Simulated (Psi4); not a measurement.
**A workflow on C2H4GaN (SMILES N=C=[CH][GaH2])**

Aim: a series of 15 runs (CAM-B3LYP/def2-SVP, UCAM-B3LYP/def2-SVP) of C2H4GaN and its partners. 

The results are computed with Psi4 1.11.

### Step 1. The molecule

C2H4GaN: 8 atoms, total charge 0, spin state singlet. SMILES: `N=C=[CH][GaH2]`. The coordinates come from a PBE0-D4/def2-TZVP relaxation.

Bond lengths: N1–C2 1.214 Å, C2–C3 1.309 Å, C3–Ga4 1.931 Å, N1–H5 1.014 Å, C3–H6 1.084 Å, Ga4–H7 1.565 Å, Ga4–H8 1.565 Å. Angles: N1–C2–C3 173.8°, C2–C3–Ga4 119.1°, C2–N1–H5 119.2°, C2–C3–H6 118.2°, Ga4–C3–H6 122.7°, C3–Ga4–H7 118.3°, C3–Ga4–H8 118.1°, H7–Ga4–H8 123.7°.

### Step 2. The energy at CAM-B3LYP/def2-SVP (density fitting) (run 1)

File job.in:

```
memory 1600 mb

molecule molecule1 {
  0 1
  N      0.336900     2.061700    -0.854600
  C      0.365600     1.114900    -0.096000
  C      0.472300     0.025700     0.622800
  Ga    -0.381300    -1.593600     0.007200
  H     -0.411400     2.740600    -0.770200
  H      1.040500     0.073900     1.545200
  H     -0.231900    -2.886400     0.876300
  H     -1.190600    -1.536800    -1.330700
  symmetry c1
}

set {
  basis def2-SVP
}

result = energy("cam-b3lyp")
print_variables()
```

The run is started by

```
psi4 -i job.in -o job.out -n 1
```

job.out, shortened:

```text
[...]
  Running in c1 symmetry.
[...]
  Nuclear repulsion =  206.759086002099480
[...]
  Multiplicity = 1
[...]
  Nalpha       = 27
  Nbeta        = 27
[...]
    Number of basis functions: 94
[...]
   @DF-RKS iter   1: -2056.03057674872161   -2.06884e+00   2.68686e-02 ADIIS/DIIS
[...]
   @DF-RKS iter  12: -2057.86302201103399   -7.09315e-09   2.82177e-07 DIIS
[...]
    Orbital Energies [Eh]
    ---------------------
    Doubly Occupied:
       1A   -372.590875     2A    -45.970897     3A    -40.739538
       4A    -40.735442     5A    -40.735377     6A    -14.418756
       7A    -10.342675     8A    -10.251792     9A     -5.568436
      10A     -3.861769    11A     -3.850751    12A     -3.850386
      13A     -1.012964    14A     -0.913689    15A     -0.907596
      16A     -0.906652    17A     -0.905166    18A     -0.902774
      19A     -0.817590    20A     -0.643281    21A     -0.547599
      22A     -0.530530    23A     -0.459405    24A     -0.439150
      25A     -0.361897    26A     -0.352777    27A     -0.301932
[...]
  @DF-RKS Final Energy: -2057.86302201103399
   => Energetics <=
    Nuclear Repulsion Energy =            206.7590860020994796
    One-Electron Energy =               -3273.4677376486829417
    Two-Electron Energy =                1081.3354658585049037
    DFT Exchange-Correlation Energy =     -72.4898362229556028
    Empirical Dispersion Energy =           0.0000000000000000
    VV10 Nonlocal Energy =                  0.0000000000000000
    Total Energy =                      -2057.8630220110339906
[...]
 Multipole Moments:
 ------------------------------------------------------------------------------------
     Multipole            Electronic (a.u.)      Nuclear  (a.u.)        Total (a.u.)
 ------------------------------------------------------------------------------------
 L = 1.  Multiply by 2.5417464519 to convert [e a0] to [Debye]
 Dipole X            :         -1.7957815            1.4401175           -0.3556640
 Dipole Y            :         -6.7989874            7.1772559            0.3782685
 Dipole Z            :          0.2059342            0.1342795            0.3402136
 Magnitude           :                                                    0.6207489
[...]
```

It took 14 s on 1 thread of Intel Xeon Platinum 8259CL at 2.50GHz (Skylake/Cascade Lake), shared host; peak memory 0.69 GiB.

### Step 3. The distorted shape: a single-point energy at CAM-B3LYP/def2-SVP (density fitting) (run 2)

File c2h4gan.inp:

```
memory 1600 MB

molecule mol {
  0 1
  N      0.224648     2.163542    -0.841939
  C      0.253348     1.216742    -0.083339
  C      0.360048     0.127542     0.635461
  Ga    -0.493552    -1.491758     0.019861
  H     -0.411400     2.740600    -0.770200
  H      0.928248     0.175742     1.557861
  H     -0.344152    -2.784558     0.888961
  H     -1.302852    -1.434958    -1.318039
  symmetry c1
}

set {
  basis def2-SVP
  reference rks
}

result, w = energy("cam-b3lyp", return_wfn=True)
```

The run is started by

```
psi4 -n 1 c2h4gan.inp c2h4gan.out
```

c2h4gan.out, shortened:

```text
[...]
  Running in c1 symmetry.
[...]
  Nuclear repulsion =  207.646476783197926
[...]
  Multiplicity = 1
[...]
  Nalpha       = 27
  Nbeta        = 27
[...]
    Number of basis functions: 94
[...]
   @DF-RKS iter   1: -2056.00473795208336   -2.00138e+00   2.69329e-02 DIIS/ADIIS
[...]
   @DF-RKS iter  12: -2057.83398885635143   -6.20685e-09   2.51312e-07 DIIS
[...]
    Orbital Energies [Eh]
    ---------------------
    Doubly Occupied:
       1A   -372.591986     2A    -45.971999     3A    -40.740640
       4A    -40.736550     5A    -40.736475     6A    -14.406498
       7A    -10.345590     8A    -10.252756     9A     -5.569543
      10A     -3.862874    11A     -3.851878    12A     -3.851477
      13A     -1.030356    14A     -0.914876    15A     -0.908716
      16A     -0.907741    17A     -0.906353    18A     -0.903886
      19A     -0.824143    20A     -0.678971    21A     -0.549713
      22A     -0.531813    23A     -0.462259    24A     -0.441475
      25A     -0.362776    26A     -0.354833    27A     -0.304450
[...]
  @DF-RKS Final Energy: -2057.83398885635143
   => Energetics <=
    Nuclear Repulsion Energy =            207.6464767831979259
    One-Electron Energy =               -3274.9852543586021056
    Two-Electron Energy =                1082.0503397193326691
    DFT Exchange-Correlation Energy =     -72.5455510002799429
    Empirical Dispersion Energy =           0.0000000000000000
    VV10 Nonlocal Energy =                  0.0000000000000000
    Total Energy =                      -2057.8339888563514251
[...]
 Multipole Moments:
 ------------------------------------------------------------------------------------
     Multipole            Electronic (a.u.)      Nuclear  (a.u.)        Total (a.u.)
 ------------------------------------------------------------------------------------
 L = 1.  Multiply by 2.5417464519 to convert [e a0] to [Debye]
 Dipole X            :         -1.8582954            1.5482018           -0.3100936
 Dipole Y            :         -6.7667171            7.0791951            0.3124780
 Dipole Z            :          0.2220344            0.1220885            0.3441230
 Magnitude           :                                                    0.5587675
[...]
```

It took 12 s on 1 thread of Intel Xeon Platinum 8259CL at 2.50GHz (Skylake/Cascade Lake), shared host; peak memory 0.69 GiB.

Runs 3 to 8 aren't shown in full; the table further down has their settings and results.

### Step 4. The distorted shape: the energy at UCAM-B3LYP/def2-SVP (density fitting) (run 9)

File calc.inp:

```
memory 1600 MB

molecule {
  0 1
  N      0.935533     1.518586    -0.922119
  C      0.964233     0.571786    -0.163519
  C      1.070933    -0.517414     0.555281
  Ga     0.217333    -2.136714    -0.060319
  H     -0.411400     2.740600    -0.770200
  H      1.639133    -0.469214     1.477681
  H      0.366733    -3.429514     0.808781
  H     -0.591967    -2.079914    -1.398219
  units angstrom
  symmetry c1
}

set globals {
  basis     def2-SVP
  reference uks
  guess_mix true
}

set reference uhf
set stability_analysis follow
set max_attempts 5
energy("scf")
set reference uks
set stability_analysis none
set guess read
set guess_mix false

e, wfn = energy("cam-b3lyp", return_wfn=True)
print_variables()
```

The run is started by

```
psi4 -n 1 calc.inp calc.out
```

calc.out, shortened:

```text
[...]
  Running in c1 symmetry.
[...]
  Nuclear repulsion =  204.058120689961441
[...]
  Multiplicity = 1
[...]
  Nalpha       = 27
  Nbeta        = 27
[...]
    Number of basis functions: 94
[...]
   @DF-UHF iter   1: -2053.50915295698542   -3.28728e+00   2.45162e-02 DIIS/ADIIS
[...]
   @DF-UKS iter  10: -2057.74391533650942   -8.83915e-08   8.12888e-07 DIIS
[...]
   @S^2 Observed:                5.873235461E-01
[...]
    Orbital Energies [Eh]
    ---------------------
    Alpha Occupied:
       1A   -372.607644     2A    -45.987792     3A    -40.756573
       4A    -40.752319     5A    -40.752118     6A    -14.439139
       7A    -10.324309     8A    -10.289764     9A     -5.585394
      10A     -3.879138    11A     -3.867738    12A     -3.866915
      13A     -0.993276    14A     -0.931111    15A     -0.925193
      16A     -0.923596    17A     -0.922115    18A     -0.919372
      19A     -0.835946    20A     -0.580517    21A     -0.548281
      22A     -0.484576    23A     -0.459947    24A     -0.441508
      25A     -0.374427    26A     -0.363945    27A     -0.319931
    Alpha Virtual:
[...]
  @DF-UKS Final Energy: -2057.74391533650942
   => Energetics <=
    Nuclear Repulsion Energy =            204.0581206899614415
    One-Electron Energy =               -3267.5476355581117787
    Two-Electron Energy =                1078.1371280866442248
    DFT Exchange-Correlation Energy =     -72.3915285550034184
    Empirical Dispersion Energy =           0.0000000000000000
    VV10 Nonlocal Energy =                  0.0000000000000000
    Total Energy =                      -2057.7439153365094171
[...]
 Multipole Moments:
 ------------------------------------------------------------------------------------
     Multipole            Electronic (a.u.)      Nuclear  (a.u.)        Total (a.u.)
 ------------------------------------------------------------------------------------
 L = 1.  Multiply by 2.5417464519 to convert [e a0] to [Debye]
 Dipole X            :         -0.9788463            0.8637107           -0.1151355
 Dipole Y            :         -8.2250823            7.7002050           -0.5248773
 Dipole Z            :          0.4416828            0.1992916            0.6409744
 Magnitude           :                                                    0.8364213
[...]
```

It took 24 s on 1 thread of Intel Xeon Platinum 8259CL at 2.50GHz (Skylake/Cascade Lake), shared host; peak memory 0.69 GiB.

Runs 10 to 14 aren't shown in full; the table further down has their settings and results.

(Part 1 of 2 ends here.)
